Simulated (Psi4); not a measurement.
# InHF2 (SMILES [F][InH][F]): CCSD/def2-TZVP (core potential)

What is the energy change on altering one bond length of InHF2 at CCSD/def2-TZVP (core potential)? 

The calculation is run with Psi4 1.11.

## (1) The system as given

The species is InHF2 (4 atoms), meant as a singlet with charge 0. As SMILES, `[F][InH][F]`. The coordinates come from a PBE0-D4/def2-TZVP relaxation.

Bond lengths: F1–In2 1.935 Å, In2–F3 1.935 Å, In2–H4 1.681 Å. Angles: F1–In2–F3 106.8°, F1–In2–H4 126.6°, F3–In2–H4 126.6°.

## (2) A single-point energy at CCSD/def2-TZVP (core potential)

Contents of run_ase.py:

```python
import numpy as np
from ase.calculators.psi4 import Psi4
from ase import Atoms

a = Atoms(['F', 'In', 'F', 'H'], positions=[
    [-1.694300, -0.668800, 0.241700],
    [0.043800, 0.113800, -0.088400],
    [1.340800, -1.004700, 0.811200],
    [0.365400, 1.499400, -0.984800],
])
calc = Psi4(atoms=a, method='ccsd', basis='def2-TZVP', memory='1600MB', num_threads=1, charge=0, multiplicity=1, label='psi4-calc', reference='rhf')
calc.psi4.set_options({'puream': True, 'e_convergence': 1e-09, 'd_convergence': 1e-08, 'scf_type': 'pk', 'num_frozen_docc': 6})
a.calc = calc

print(f'energy: {a.get_potential_energy():.6f} eV')
```

Launch:

```
$ python run_ase.py
```

psi4-calc.dat, cut to the lines that bear on the results:

```text
[...]
    !!!  WARNING: ECP capability is in beta. Please check occupations closely.  !!!
[...]
  Running in c1 symmetry.
[...]
  Nuclear repulsion =  126.753633381027427
[...]
  Multiplicity = 1
[...]
  Nalpha       = 20
  Nbeta        = 20
[...]
    Number of basis functions: 118
[...]
   @RHF iter   1:  -388.67357885426020   -1.76400e+00   5.39773e-03 DIIS/ADIIS
[...]
   @RHF iter  11:  -388.80871705374261   -2.21121e-11   9.85613e-09 DIIS
[...]
    Orbital Energies [Eh]
    ---------------------
    Doubly Occupied:
       1A    -26.225667     2A    -26.225658     3A     -5.430540
       4A     -3.695015     5A     -3.684967     6A     -3.684176
       7A     -1.500627     8A     -1.499200     9A     -1.081231
      10A     -1.079410    11A     -1.076537    12A     -1.074117
      13A     -1.066501    14A     -0.647132    15A     -0.594821
      16A     -0.592643    17A     -0.589518    18A     -0.579132
      19A     -0.567915    20A     -0.501870
[...]
  @RHF Final Energy:  -388.80871705374261
   => Energetics <=
    Nuclear Repulsion Energy =            126.7536333810274272
    One-Electron Energy =                -868.3313464558154919
    Two-Electron Energy =                 352.7689960210454956
    Total Energy =                       -388.8087170537426118
[...]
 Multipole Moments:
 ------------------------------------------------------------------------------------
     Multipole            Electronic (a.u.)      Nuclear  (a.u.)        Total (a.u.)
 ------------------------------------------------------------------------------------
 L = 1.  Multiply by 2.5417464519 to convert [e a0] to [Debye]
 Dipole X            :          3.2246575           -2.9377079            0.2869496
 Dipole Y            :         13.8990145          -12.6618980            1.2371165
 Dipole Z            :         -8.9900993            8.1899711           -0.8001282
 Magnitude           :                                                    1.5010005
[...]
      * MP2 total energy                      = -389.593584495090624
[...]
      * CCSD total energy                     = -389.590200457440289
```

Standard output:

```text
energy: -10601.289336 eV
```

Wall time 81 s (1 thread of Intel Xeon Platinum 8375C at 2.90GHz (Ice Lake), shared host); peak memory 1.6 GiB.

## (3) The distorted shape, same level

Contents of f2hin.inp:

```
memory 1600 MB

molecule m {
  0 1
  F
  In 1 r2
  F 2 r3 1 a3
  H 2 r4 1 a4 3 d4

  r2 = 1.934534
  r3 = 1.934562
  a3 = 106.8052
  r4 = 2.522
  a4 = 126.59953
  d4 = 179.99453
  units angstrom
  symmetry c1
}

set basis def2-TZVP
set puream true
set e_convergence 1e-09
set d_convergence 1e-08
set scf_type pk
set num_frozen_docc 6

energy("ccsd")
print_variables()
```

Launch:

```
$ psi4 -i f2hin.inp -o f2hin.out -n 1
```

f2hin.out, cut to the lines that bear on the results:

```text
[...]
    !!!  WARNING: ECP capability is in beta. Please check occupations closely.  !!!
[...]
  Running in c1 symmetry.
[...]
  Nuclear repulsion =  123.990778723734465
[...]
  Multiplicity = 1
[...]
  Nalpha       = 20
  Nbeta        = 20
[...]
    Number of basis functions: 118
[...]
   @RHF iter   1:  -388.58184706763916   -1.86400e+00   5.58389e-03 ADIIS/DIIS
[...]
   @RHF iter  12:  -388.73156608219074   -1.64846e-12   2.79148e-09 DIIS
[...]
    Orbital Energies [Eh]
    ---------------------
    Doubly Occupied:
       1A    -26.242037     2A    -26.242029     3A     -5.455372
       4A     -3.720494     5A     -3.710568     6A     -3.709579
       7A     -1.515104     8A     -1.513822     9A     -1.103982
      10A     -1.103857    11A     -1.101653    12A     -1.093392
      13A     -1.091454    14A     -0.653163    15A     -0.604471
      16A     -0.604112    17A     -0.602536    18A     -0.593877
      19A     -0.582077    20A     -0.408068
[...]
  @RHF Final Energy:  -388.73156608219074
   => Energetics <=
    Nuclear Repulsion Energy =            123.9907787237344650
    One-Electron Energy =                -862.1413992842149128
    Two-Electron Energy =                 349.4190544782896950
    Total Energy =                       -388.7315660821907386
[...]
 Multipole Moments:
 ------------------------------------------------------------------------------------
     Multipole            Electronic (a.u.)      Nuclear  (a.u.)        Total (a.u.)
 ------------------------------------------------------------------------------------
 L = 1.  Multiply by 2.5417464519 to convert [e a0] to [Debye]
 Dipole X            :         -0.0003661            0.0002696           -0.0000965
 Dipole Y            :         12.2587926          -11.3931162            0.8656764
 Dipole Z            :          9.1028273           -8.4600948            0.6427324
 Magnitude           :                                                    1.0781933
[...]
      * MP2 total energy                      = -389.516255794346137
[...]
      * CCSD total energy                     = -389.521408888537849
[...]
```

Wall time 76 s (1 thread of Intel Xeon Platinum 8375C at 2.90GHz (Ice Lake), shared host); peak memory 1.6 GiB.

## (4) Outcome

At CCSD/def2-TZVP (core potential), 6 core orbitals frozen:

| quantity | value |
| --- | --- |
| first shape: total energy | -389.59020 Eh |
| first shape: HOMO energy (Hartree–Fock orbitals) | -13.66 eV |
| first shape: LUMO energy (Hartree–Fock orbitals) | 0.54 eV |
| first shape: HOMO–LUMO gap (Hartree–Fock orbitals) | 14.19 eV |
| first shape: correlation energy (6 core orbitals frozen) | -781.5 mEh |
| first shape: T1 diagnostic | 0.017 |
| distorted shape: total energy | -389.52141 Eh |
| distorted shape: HOMO energy (Hartree–Fock orbitals) | -11.10 eV |
| distorted shape: LUMO energy (Hartree–Fock orbitals) | -0.83 eV |
| distorted shape: HOMO–LUMO gap (Hartree–Fock orbitals) | 10.28 eV |
| distorted shape: correlation energy (6 core orbitals frozen) | -789.8 mEh |
| distorted shape: T1 diagnostic | 0.022 |
| energy change with the In2–H4 bond stretched from 1.681 to 2.522 Å | 1.872 eV |

**Reading.** With the In2–H4 bond stretched from 1.681 to 2.522 Å the energy rises by 1.87 eV (43 kcal/mol). The first shape isn't relaxed at this level, so the change isn't measured from a minimum. The T1 diagnostic (distorted shape) of 0.022 is above the customary mark for such species, so a single reference may not serve.
